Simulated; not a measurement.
This script for a rigid scan of one bond length of H3InO2, SMILES [OH][InH][OH] with the program's Python interface holds a mistake.

`scan.py`:
```python
import warnings

import dft
from ase import Atoms
import numpy as np


def main() -> None:
    warnings.simplefilter("ignore", dft.DeckWarning)

    atoms = Atoms(["O", "In", "O", "H", "H", "H"], positions=[
        [-1.0552, -1.6232, 0.2161],
        [0.4953, -0.1372, -0.7097],
        [1.5251, 0.1986, 0.5147],
        [-1.4157, -0.6589, 0.2766],
        [-0.4205, 1.4193, -1.4097],
        [0.9131, 0.7374, 1.0658],
    ])
    molecule = dft.Crystal.molecule_from_ase(atoms)

    symbols = [site.symbol for site in molecule.cartesian_sites]
    start = np.array([site.position_ang for site in molecule.cartesian_sites])
    axis = (start[4] - start[1]) / np.linalg.norm(start[4] - start[1])
    moving = [4]
    lengths, energies = [1.704, 1.782, 1.859, 1.937, 2.014, 2.092, 2.169, 2.285], []
    for length in lengths:
        xyz = start.copy()
        xyz[moving] += (length - np.linalg.norm(start[4] - start[1])) * axis
        point = dft.Crystal.molecule()
        for symbol, xyz in zip(symbols, xyz):
            point = point.atom(symbol, xyz.tolist())
        setup = point.calculation()
        setup = setup.basis(gaussian="def2-SVP")
        setup = setup.functional("pbe0", dispersion="d3bj")
        data = setup.run(threads=1).report()
        energies.append(data["free_energy_ev"])
        print(f"r = {length:6.3f} A  E = {energies[-1]:.5f} eV  <S^2> = {abs(data['mean_field']['state']['spin_squared']):.3f}")

    fit = np.polynomial.Polynomial.fit(lengths, np.array(energies) - min(energies), 4).convert()
    roots = [r.real for r in fit.deriv().roots() if abs(r.imag) < 1e-9 and fit.deriv(2)(r.real) > 0]
    r_e = min(roots, key=lambda r: abs(r - lengths[int(np.argmin(energies))]))
    print(f"minimum of the fit at {r_e:.4f} A, force constant {fit.deriv(2)(r_e):.2f} eV/A^2")


if __name__ == "__main__":
    main()
```

```console
$ python scan.py
Traceback (most recent call last):
  File "scan.py", line 46, in <module>
    main()
    ~~~~^^
  File "scan.py", line 35, in main
    data = setup.run(threads=1).report()
TypeError: 'dict' object is not callable
```

Find the fault and give the corrected script.

The fault: report is a dict, not a method. Mended:

```diff
--- before
+++ after
@@ -34,3 +34,3 @@
         setup = setup.functional("pbe0", dispersion="d3bj")
-        data = setup.run(threads=1).report()
+        data = setup.run(threads=1).report
         energies.append(data["free_energy_ev"])
```

After the fix:

```console
$ python scan.py
r =  1.704 A  E = -9304.38728 eV  <S^2> = 0.000
r =  1.782 A  E = -9304.39795 eV  <S^2> = 0.000
r =  1.859 A  E = -9304.35016 eV  <S^2> = 0.000
r =  1.937 A  E = -9304.25852 eV  <S^2> = 0.000
r =  2.014 A  E = -9304.13751 eV  <S^2> = 0.000
r =  2.092 A  E = -9303.99375 eV  <S^2> = 0.000
r =  2.169 A  E = -9303.83792 eV  <S^2> = 0.000
r =  2.285 A  E = -9303.58663 eV  <S^2> = 0.000
minimum of the fit at 1.7545 A, force constant 10.67 eV/A^2
```

Notes:
- Total energies depend on the basis set; only differences at equal settings carry meaning.
- The rest of the molecule is held rigid at a force-field or estimated start geometry, and the basis set is modest; single-reference methods fail as a bond breaks.
- def2 sets replace the cores of elements past krypton by effective core potentials.
- The orbitals are restricted, so S² is zero by construction.
- It ran for 26 s on 1 thread of Arm Neoverse N1, on a shared host, peak memory 0.2 GiB.

(Lines on the test bed's own set-up are left out of the output.)
